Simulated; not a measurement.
**Al2N3: one candidate structure**

Where does Al2N3 go from the start given, Mg3P2 type (Pn-3m, No. 224)?

Computed with an electronic-structure code (DFT PBE, scalar-relativistic, plane waves, PAW, unless a step's input says otherwise).

1 further run of the same task is left out (set aside as unsound or not needed).

**1. The starting structure**

It takes space group Pn-3m (No. 224, cubic). Conventional cell: a = 4.898 Å, b = 4.898 Å, c = 4.898 Å, α = 90.00°, β = 90.00°, γ = 90.00°. Al (site symmetry -3m) has 6 N at 2.12 Å as nearest neighbours. N (site symmetry -42m) has 4 Al at 2.12 Å as nearest neighbours.

Structure file:

```cif
data_structure
_symmetry_space_group_name_H-M 'P 1'
_symmetry_Int_Tables_number 1
_cell_length_a 4.8984
_cell_length_b 4.8984
_cell_length_c 4.8984
_cell_angle_alpha 90.000
_cell_angle_beta 90.000
_cell_angle_gamma 90.000
_cell_volume 117.53
loop_
_atom_site_label
_atom_site_type_symbol
_atom_site_fract_x
_atom_site_fract_y
_atom_site_fract_z
_atom_site_occupancy
Al1 Al 0.25000 0.25000 0.25000 1
Al2 Al 0.25000 0.75000 0.75000 1
Al3 Al 0.75000 0.75000 0.25000 1
Al4 Al 0.75000 0.25000 0.75000 1
N1 N 0.00000 0.50000 0.50000 1
N2 N 0.00000 0.50000 0.00000 1
N3 N 0.50000 0.00000 0.50000 1
N4 N 0.00000 0.00000 0.50000 1
N5 N 0.50000 0.00000 0.00000 1
N6 N 0.50000 0.50000 0.00000 1
```

**2. Probe: one point at the start**

Input file input.yaml:

```yaml
crystal:
  lattice:
    - [4.8983955557, 0.0, 0.0]
    - [0.0, 4.8983955557, 0.0]
    - [0.0, 0.0, 4.8983955557]
  atoms:
    - { symbol: Al, position: [0.25, 0.25, 0.25] }
    - { symbol: Al, position: [0.25, 0.75, 0.75] }
    - { symbol: Al, position: [0.75, 0.75, 0.25] }
    - { symbol: Al, position: [0.75, 0.25, 0.75] }
    - { symbol: "N", position: [0.0, 0.5, 0.5] }
    - { symbol: "N", position: [0.0, 0.5, 0.0] }
    - { symbol: "N", position: [0.5, 0.0, 0.5] }
    - { symbol: "N", position: [0.0, 0.0, 0.5] }
    - { symbol: "N", position: [0.5, 0.0, 0.0] }
    - { symbol: "N", position: [0.5, 0.5, 0.0] }
basis:
  ecutwfc: 420
kpoints:
  mp_grid: { grid: [4, 4, 4] }
hamiltonian:
  xc: pbe
scf:
  occupations: { method: gaussian, width: 0.1 }
  lower_state_search: "off"
output:
  forces: true
  stress: true
  eigenvalues: true
```

Launch:

```sh
$ dft run input.yaml --threads 1 --pin off --max-ram 2560MiB --backend cpu --events-out ev --progress --plain --runs-dir out
```

The program printed (excerpt; [...] marks lines left out):

```text
[...]
SCF converged after 6 iterations
Free energy (F): -4451.495543 eV
[...]
E sigma→0 (E₀):  -4451.449969 eV
Entropy (-TS):   -0.091149 eV (-9.115 meV/atom)
Fermi energy:    6.559358 eV
[...]
--- Forces (eV/Å), atoms counted from 1 ---
  atom   1  Al     0.00000000    -0.00000000     0.00000000
  atom   2  Al     0.00000000    -0.00000000    -0.00000000
  atom   3  Al     0.00000000    -0.00000000    -0.00000000
  atom   4  Al     0.00000000    -0.00000000     0.00000000
  atom   5  N      0.00000000    -0.00000000     0.00000000
  atom   6  N     -0.00000000    -0.00000000     0.00000000
  atom   7  N     -0.00000000     0.00000000    -0.00000000
  atom   8  N      0.00000000     0.00000000     0.00000000
[...]
--- Stress (GPa, compression-positive) ---
      -19.599806       0.000000       0.000000
       -0.000000     -19.599806       0.000000
        0.000000       0.000000     -19.599806
  P = ⅓ Tr σ = -19.5998 GPa (-195.998 kbar)
--- Band table (eV; the first three rows and the last of 10) ---
[...]
```

Run time: 2.9 s. Hardware: 1 thread of Intel Xeon Platinum 8488C (Sapphire Rapids), shared host; peak memory 0.38 GiB.

Read-out: pressure -19.6 GPa, largest force 0.00 eV/Å, gap on this mesh none (metal). Stress or forces are large, so a loose relaxation on a coarse mesh comes first.

**3. A loose first relaxation**

Input file input.yaml:

```yaml
crystal:
  lattice:
    - [4.8983955557, 0.0, 0.0]
    - [0.0, 4.8983955557, 0.0]
    - [0.0, 0.0, 4.8983955557]
  atoms:
    - { symbol: Al, position: [0.25, 0.25, 0.25] }
    - { symbol: Al, position: [0.25, 0.75, 0.75] }
    - { symbol: Al, position: [0.75, 0.75, 0.25] }
    - { symbol: Al, position: [0.75, 0.25, 0.75] }
    - { symbol: "N", position: [0.0, 0.5, 0.5], spin: 0.47 }
    - { symbol: "N", position: [0.0, 0.5, 0.0], spin: 0.47 }
    - { symbol: "N", position: [0.5, 0.0, 0.5], spin: 0.47 }
    - { symbol: "N", position: [0.0, 0.0, 0.5], spin: 0.47 }
    - { symbol: "N", position: [0.5, 0.0, 0.0], spin: 0.47 }
    - { symbol: "N", position: [0.5, 0.5, 0.0], spin: 0.47 }
basis:
  ecutwfc: 420
kpoints:
  mp_grid: { grid: [4, 4, 4] }
hamiltonian:
  xc: pbe
scf:
  occupations: { method: gaussian, width: 0.1 }
  lower_state_search: "off"
output:
  forces: true
  stress: true
  eigenvalues: true
  populations: true
magnetization:
  spin_polarized: true
relax:
  adjacent_minimum: "off"
  f_tol: 0.04
  max_steps: 70
  cell: { stress_tol: 0.4 }
```

Launch:

```sh
$ dft run input.yaml --threads 1 --pin off --max-ram 2560MiB --backend cpu --events-out ev --progress --plain --runs-dir out
```

The program printed:

```text
Warning: RAYON_NUM_THREADS=1 ignored (pool sized by the plan → 1); use --threads N
Engine: dft, x86_64-unknown-linux-gnu
Pseudopotentials: kind: paw
Pseudopotential: Al, paw, valence charge 3, recommended cutoff 420 eV (normal), Al.paw
Pseudopotential: N, paw, valence charge 5, recommended cutoff 420 eV (normal), N.paw
Functional definition: PBE
  parameter kappa = 0.804
  parameter beta = 0.06672455060314922
  exchange = pbe_x(kappa = kappa, mu = beta*pi^2/3)
  correlation = pbe_c(beta = beta)
Crystal: 10 atoms, lattice volume = 117.533 Å³
Basis set: ecut = 420 eV, 2301 PW (Γ), exchange–correlation on 72×72×72 points (8 copies of the dense FFT grid, shifted against one another)
Bands: 33, of which v1, the nominal top of the filled ones, is band 21 counted from 1 (20 counted from 0)
Symmetry: 48 space group operations
Space group: Pn-3m (ITA 224), of the structure as read, at distance tolerance 4.9e-5 Å
Magnetic group: BNS 224.110 (UNI 1612), of the structure as read, at distance tolerance 4.9e-5 Å
k-points: 10 of 64
Non-local potential: Al, projectors of the file, l = 0: 2, l = 1: 2, l = 2: 1
Non-local potential: N, projectors of the file, l = 0: 2, l = 1: 2, l = 2: 1
PAW form: soft (Blöchl's): semilocal exchange-correlation on the pseudo side does not see the compensation charge
PAW one-centre angular grid: Al, 110 points (default); XC on 64 Gauss nodes
PAW one-centre angular grid: N, 110 points (default); XC on 64 Gauss nodes
Initial density: superposition of atomic densities (chi_scale 0.1, normalization cell, long waves kept (reshape's long-wave potential 0.01 eV rms))
Starting moments: Σ|m| = 2.82 μB on 6 of 10 sites
Initial wavefunctions: pseudopotential atomic-orbital guess
Functional: x = pbe(κ = 0.804, μ = 0.2195149727645171), c = pbe(β = 0.06672455060314922)
SCF iter   1: F=—  HF=-4454.294197 eV  |F-HF|=—  |Δ(HF+E_count)|=         —  Δρ=4.24e-2 (↑4.24e-2 ↓3.97e-2)  dr2=9.45e0  dr2_m=1.86e-1  M=2.978 μB ∫|m|=3.036 μB  β_m=1.00  ethr=3.10e-3  ⟨swp⟩=5.7  Hψ=2843  notcnv=0  defer=16
preconditioner: auto → Resta (q_TF=auto, 2.298 Å⁻¹)  ε∞=4.6  [insulator: Δε(μ)=0.248 eV  Ē_g=11.650 eV  σ=0.100 eV  W_gap=0.90  n_scr=26 (ndim 8)  ℏωp=22.2 eV  f_vac=0.000  D(μ)=0.70/eV (n_scr^D=0)  ε∞_Penn≈4.6]
spin=Collinear: Resta preconditioning applied to the charge; magnetization (m = ρ↑ − ρ↓) channel mixes plain (no charge-response kernel on spin).
SCF iter   2: F=—  HF=-4452.543268 eV  |F-HF|=—  |Δ(HF+E_count)|=    1.75e0  Δρ=2.27e-2 (↑2.27e-2 ↓2.11e-2)  dr2=3.03e0  dr2_m=9.63e-3  M=2.996 μB ∫|m|=3.052 μB  β_m=1.00  ethr=3.10e-3  ⟨swp⟩=2.5  Hψ=1372  notcnv=0  defer=82
SCF iter   3: F=—  HF=-4451.845223 eV  |F-HF|=—  |Δ(HF+E_count)|=   6.98e-1  Δρ=1.16e-2 (↑1.16e-2 ↓1.09e-2)  dr2=3.78e-1  dr2_m=4.91e-4  M=2.992 μB ∫|m|=3.043 μB  β_m=1.00  ethr=3.10e-3  ⟨swp⟩=2.3  Hψ=1142  notcnv=0  defer=82
SCF iter   4: F=—  HF=-4451.793844 eV  |F-HF|=—  |Δ(HF+E_count)|=   5.14e-2  Δρ=1.72e-3 (↑1.72e-3 ↓1.46e-3)  dr2=1.15e-2  dr2_m=1.07e-4  M=2.994 μB ∫|m|=3.049 μB  β_m=1.00  ethr=9.00e-4  ⟨swp⟩=3.0  Hψ=1296  notcnv=0  defer=104
SCF iter   5: F=—  HF=-4451.802574 eV  |F-HF|=—  |Δ(HF+E_count)|=   8.73e-3  Δρ=1.41e-3 (↑1.41e-3 ↓1.21e-3)  dr2=3.68e-3  dr2_m=3.77e-5  M=2.994 μB ∫|m|=3.051 μB  β_m=0.30  ethr=2.74e-5  ⟨swp⟩=1.8  Hψ=819  notcnv=0  defer=104
Mixer restart at iter 5: flushing history
spin-set hold released at iteration 5 (site moments contracting): the magnetisation degrees of freedom join the quasi-Newton model from the next iteration; the mixer history was flushed
SCF iter   6: F=—  HF=-4451.807013 eV  |F-HF|=—  |Δ(HF+E_count)|=   4.44e-3  Δρ=1.05e-3 (↑1.05e-3 ↓9.08e-4)  dr2=2.28e-3  dr2_m=2.28e-5  M=2.995 μB ∫|m|=3.051 μB  β_m=0.65  ethr=8.76e-6  ⟨swp⟩=1.0  Hψ=556  notcnv=0  defer=104
SCF iter   7: F=—  HF=-4451.812323 eV  |F-HF|=—  |Δ(HF+E_count)|=   5.31e-3  Δρ=1.23e-4 (↑1.13e-4 ↓1.23e-4)  dr2=1.01e-4  dr2_m=8.44e-7  M=2.995 μB ∫|m|=3.052 μB  β_m=0.82  ethr=5.43e-6  ⟨swp⟩=2.0  Hψ=968  notcnv=0  defer=104
SCF iter   8: F=—  HF=-4451.812417 eV  |F-HF|=—  |Δ(HF+E_count)|=   9.38e-5  Δρ=2.76e-5 (↑2.67e-5 ↓2.76e-5)  dr2=4.12e-6  dr2_m=1.33e-8  M=2.996 μB ∫|m|=3.053 μB  β_m=0.91  ethr=2.40e-7  ⟨swp⟩=2.0  Hψ=874  notcnv=0  defer=104
SCF iter   9: F=—  HF=-4451.812400 eV  |F-HF|=—  |Δ(HF+E_count)|=   1.72e-5  Δρ=1.13e-5 (↑1.13e-5 ↓1.08e-5)  dr2=5.54e-7  dr2_m=1.30e-9  M=2.996 μB ∫|m|=3.053 μB  β_m=0.78  ethr=9.80e-9  ⟨swp⟩=2.0  Hψ=971  notcnv=0  defer=104
iter 10 did not close the SCF: its close was put off until two iterations running show no level that it waits for move by more than its bar (scf_convergence_deferred on its scf_iter line)
SCF iter  10: F=-4451.812400 eV  HF=-4451.812400 eV  |F-HF|=1.20e-8  |Δ(HF+E_count)|=   1.54e-7  Δρ=2.92e-6 (↑2.60e-6 ↓2.92e-6)  dr2=1.01e-8  dr2_m=1.52e-9  M=2.996 μB ∫|m|=3.053 μB  β_m=0.89  ethr=2.38e-10  ⟨swp⟩=12.3  Hψ=3310  notcnv=0
iter 11 did not close the SCF: its close was put off until two iterations running show no level that it waits for move by more than its bar (scf_convergence_deferred on its scf_iter line)
SCF iter  11: F=-4451.812400 eV  HF=-4451.812400 eV  |F-HF|=1.26e-10  |Δ(HF+E_count)|=   1.38e-8  Δρ=2.79e-7 (↑2.79e-7 ↓2.44e-7)  dr2=9.47e-11  dr2_m=3.29e-11  M=2.996 μB ∫|m|=3.053 μB  β_m=0.94  ethr=2.40e-11  ⟨swp⟩=1.4  Hψ=1696  notcnv=0
SCF iter  12: F=-4451.812400 eV  HF=-4451.812400 eV  |F-HF|=2.73e-12  |Δ(HF+E_count)|=  1.60e-10  Δρ=3.32e-8 (↑3.32e-8 ↓2.91e-8)  dr2=9.10e-13  dr2_m=7.60e-13  M=2.996 μB ∫|m|=3.053 μB  ethr=1.00e-12  ⟨swp⟩=1.0  Hψ=1550  notcnv=0
SCF 1 converged in 12 iterations: F = -4451.812400 eV  dr2 = 9.10e-13
relax step   1: F+E_penalty+E_count = -4451.81239965 eV  Δ(F+E_penalty+E_count) = +0.000e0 eV  max|allowed force component| = 4.481e-18 eV/Å  Δτ_max = 0.0000 Å  P = -20.535 GPa  Ω = 117.533 Å³  (12 SCF iters, accepted)
[... from here on, the SCF cycles and remarks between the steps are left out ...]
relax step   2: F+E_penalty+E_count = -4452.85048350 eV  Δ(F+E_penalty+E_count) = -1.038e0 eV  max|allowed force component| = 5.580e-18 eV/Å  Δτ_max = 0.0000 Å  P = -9.627 GPa  Ω = 107.133 Å³  energy of the carried Pulay correction = +2.961e-2 eV  (6 SCF iters, dr2 threshold 1.00e-6 eV, accepted)
relax step   3: F+E_penalty+E_count = -4453.05604268 eV  Δ(F+E_penalty+E_count) = -2.056e-1 eV  max|allowed force component| = 3.108e-18 eV/Å  Δτ_max = 0.0000 Å  P = +2.898 GPa  Ω = 99.383 Å³  energy of the carried Pulay correction = +5.352e-2 eV  (6 SCF iters, dr2 threshold 1.00e-6 eV, accepted)
relax step   4: F+E_penalty+E_count = -4453.06485830 eV  Δ(F+E_penalty+E_count) = -8.816e-3 eV  max|allowed force component| = 4.366e-18 eV/Å  Δτ_max = 0.0000 Å  P = -0.061 GPa  Ω = 100.968 Å³  energy of the carried Pulay correction = +4.849e-2 eV  (5 SCF iters, dr2 threshold 1.00e-6 eV, accepted)
relax step   5: F+E_penalty+E_count = -4453.04067581 eV  Δ(F+E_penalty+E_count) = +2.418e-2 eV  max|allowed force component| = 4.265e-18 eV/Å  Δτ_max = 0.0000 Å  P = -0.479 GPa  Ω = 100.968 Å³  stress off target by 4.79e-1 GPa  SCF on the basis re-selected at this cell (its energy is not comparable with the rows above)  (5 SCF iters)
relax step   6: F+E_penalty+E_count = -4453.04198678 eV  Δ(F+E_penalty+E_count) = -1.311e-3 eV  max|allowed force component| = 5.493e-18 eV/Å  Δτ_max = 0.0000 Å  P = -0.003 GPa  Ω = 100.707 Å³  energy of the carried Pulay correction = +9.187e-4 eV  (4 SCF iters, dr2 threshold 5.74e-7 eV, accepted)
relax step   7: F+E_penalty+E_count = -4453.04164555 eV  Δ(F+E_penalty+E_count) = +3.412e-4 eV  max|allowed force component| = 5.667e-18 eV/Å  Δτ_max = 0.0000 Å  P = -0.011 GPa  Ω = 100.707 Å³  stress off target by 1.08e-2 GPa  SCF on the basis re-selected at this cell (its energy is not comparable with the rows above)  (3 SCF iters)
basis re-selected at this cell: Δ(F+E_penalty+E_count) = +3.412e-4 eV, ΔP = -0.008 GPa vs the last step (what re-selecting the basis moved, of the pressure what is left beyond the Pulay correction that the steps carried, after the strain that the cell walked since its last selection, with what the two solves' SCF thresholds leave and, on support functions, any second-order correction that the steps lacked; it is no measure of the basis error at this ecutwfc). This SCF's stress stands 1.08e-2 GPa from its target on what of the cell is left free (relax.cell.stress_tol is 4.00e-1 GPa) and its largest allowed force component is 5.67e-18 eV/Å (relax.f_tol is 4.00e-2 eV/Å): within both
SCF converged after 3 iterations
Magnetization: 3.0000 μB (22.5000 up, 19.5000 down)
Absolute magnetization: 3.0535 μB (∫|ρ↑−ρ↓|, with the PAW one-centre terms)
Spin contamination: 0.0081 ħ² per cell (⟨S²⟩ above its minimum at these occupations)
Per-site moments (μB) at R_I (Å): [(0.011401039476008904, 0.831020190669465), (0.011401039476008882, 0.831020190669465), (0.011401039476008913, 0.831020190669465), (0.011401039476008894, 0.831020190669465), (0.4235907892559414, 0.831020190669465), (0.42359078925594107, 0.831020190669465), (0.4235907892559411, 0.831020190669465), (0.42359078925594146, 0.831020190669465), (0.4235907892559414, 0.831020190669465), (0.4235907892559414, 0.831020190669465)]
Free energy (F): -4453.041646 eV
Harris-Foulkes:  -4453.041646 eV  (|F-HF|=8.60e-9)
Internal energy: -4453.041641 eV  (E = F + TS)
E sigma→0 (E₀):  -4453.041643 eV
Entropy (-TS):   -0.000004 eV (-0.000 meV/atom)
Fermi energy:    8.480503 eV
--- Per-component energies (eV) ---
  E_band       = 62.520172
  E_kinetic    = 877.602013
  E_local      = -1284.643099  (includes V_loc(G=0)·N_el)
  E_nonlocal   = 315.502566
  E_hartree    = 428.263368
  E_xc         = -521.405405
  E_vxc        = -576.766911  (∫ρ·V_xc dr)
  E_paw        = -2629.814752  (= ΣΔE_a)
  E_vpaw       = -125.700980  (= ΣTr[D̂ρ^β])
  E_aug_tail   = 0.000550  (compensation charges beyond the density's cutoff)
  E_ewald      = -1638.546883
  E_smearing   = -0.000004  (= −TS)
  E_closure    = 0.000000  (closes the sum)
  Σ components = -4453.041646   (vs F -4453.041646, Δ=0.00e0)
--- Forces (eV/Å), atoms counted from 1 ---
  atom   1  Al    -0.00000000     0.00000000     0.00000000
  atom   2  Al    -0.00000000     0.00000000    -0.00000000
  atom   3  Al     0.00000000     0.00000000     0.00000000
  atom   4  Al    -0.00000000    -0.00000000     0.00000000
  atom   5  N     -0.00000000    -0.00000000     0.00000000
  atom   6  N      0.00000000    -0.00000000    -0.00000000
  atom   7  N     -0.00000000     0.00000000     0.00000000
  atom   8  N     -0.00000000    -0.00000000    -0.00000000
  atom   9  N      0.00000000     0.00000000    -0.00000000
  atom  10  N      0.00000000     0.00000000     0.00000000
  max |Σ_I F_I| component: 1.01e-18 eV/Å
--- Stress (GPa, compression-positive) ---
       -0.010828       0.000000       0.000000
        0.000000      -0.010828      -0.000000
        0.000000      -0.000000      -0.010828
  P = ⅓ Tr σ = -0.0108 GPa (-0.108 kbar)
--- Band table (eV; the first three rows and the last of 20) ---
  k-point 0 ↑: bands = ["-9.4541", "-7.1851", "-7.1851", "-4.5370", "-4.5370", "-3.9018", "0.3228", "0.3228", "0.3228", "2.1242", "2.1242", "2.1242", "4.6491", "4.6491", "4.6491", "5.6456", "5.6456", "5.6456", "9.1421", "9.3312", "9.3312", "9.3312", "9.3970", "9.3970", "9.3970", "9.7139", "13.6048", "13.6048", "13.6048", "17.0978", "17.0978", "17.0978", "18.7475"]
[... 3 lines left out ...]
--- Relaxed structure (5 steps of the walk, 5 accepted, 2 SCFs on fresh bases) ---
  F+E_penalty+E_count = -4453.04164555 eV   max|allowed force component| = 5.667e-18 eV/Å   (the final SCF, on the basis selected at the relaxed cell)
  cell:  # Å, volume = 100.7073 Å³
    - [4.6525064803396825, -2.760499586955038e-33, 6.419766481290786e-35]
    - [-3.7234645591486564e-33, 4.6525064803396825, -2.5679065925163143e-34]
    - [-1.4765462906968809e-33, -2.5679065925163143e-34, 4.6525064803396825]
  atoms:
    - { symbol: Al, position: [0.25, 0.25, 0.25] }
    - { symbol: Al, position: [0.25, 0.75, 0.75] }
    - { symbol: Al, position: [0.75, 0.75, 0.25] }
    - { symbol: Al, position: [0.75, 0.25, 0.75] }
    - { symbol: N, position: [1.904881796682098e-34, 0.5, 0.5] }
    - { symbol: N, position: [-3.6423063711738594e-36, 0.5, 1.8316561081941049e-34] }
    - { symbol: N, position: [0.5, -3.4201691580725446e-36, 0.5] }
    - { symbol: N, position: [6.08630766482416e-35, -7.806211236625322e-35, 0.5] }
    - { symbol: N, position: [0.5, -3.096294381239437e-35, -1.4120431522107864e-34] }
    - { symbol: N, position: [0.5, 0.5, -3.963393433971338e-35] }
--- Löwdin populations: 10 sites ---
  site symbol       q [e]    m [muB]
     0     Al      1.9284    -0.0271
     1     Al      1.9284    -0.0271
     2     Al      1.9284    -0.0271
     3     Al      1.9284    -0.0271
     4      N      5.6613     0.5139
     5      N      5.6613     0.5139
     6      N      5.6613     0.5139
     7      N      5.6613     0.5139
     8      N      5.6613     0.5139
     9      N      5.6613     0.5139
  spilling = 0.007588 (of n_electrons = 42.000000)
```

Wall time 35 s (1 thread of Intel Xeon Platinum 8488C (Sapphire Rapids), shared host); peak memory 0.43 GiB.

Relaxation path:

| step | energy from step 1 (eV/cell) | largest force component (eV/Å) | pressure (GPa) | volume (Å³) |
| --- | --- | --- | --- | --- |
| 1 | 0.0000 | 0.0000 | -20.53 | 117.53 |
| 2 | -1.0381 | 0.0000 | -9.63 | 107.13 |
| 3 | -1.2436 | 0.0000 | 2.90 | 99.38 |
| 4 | -1.2525 | 0.0000 | -0.06 | 100.97 |
| 5 | -1.2283 | 0.0000 | -0.48 | 100.97 |
| 6 | -1.2296 | 0.0000 | 0.00 | 100.71 |
| 7 | -1.2292 | 0.0000 | -0.01 | 100.71 |

Step 1 is the start. Steps 5, 7 each repeat the geometry before them on a plane-wave basis chosen anew, so the energy can jump there without any move.

|  | before | after | change |
| --- | --- | --- | --- |
| a (Å) | 4.898 | 4.653 | -5.0 % |
| b (Å) | 4.898 | 4.653 | -5.0 % |
| c (Å) | 4.898 | 4.653 | -5.0 % |
| volume (Å³/atom) | 11.75 | 10.07 | -14.3 % |
| shortest distance (Å) | 2.121 | 2.015 | -5.0 % |
| space group (0.01 Å) | Pn-3m | Pn-3m | same |

Forces and stress were held to the start's 48 operations: a distortion of lower symmetry was not tested.

Site by site:

| atom | moment in the atom's sphere (μB) | Löwdin electrons |
| --- | --- | --- |
| Al1 | 0.01 | 1.93 |
| Al2 | 0.01 | 1.93 |
| Al3 | 0.01 | 1.93 |
| Al4 | 0.01 | 1.93 |
| N5 | 0.42 | 5.66 |
| N6 | 0.42 | 5.66 |
| N7 | 0.42 | 5.66 |
| N8 | 0.42 | 5.66 |
| N9 | 0.42 | 5.66 |
| N10 | 0.42 | 5.66 |

The Löwdin counts miss 0.32 of the 42 electrons, which the atomic orbitals do not span, so they are no charges.

(Part 1 of 2 ends here.)
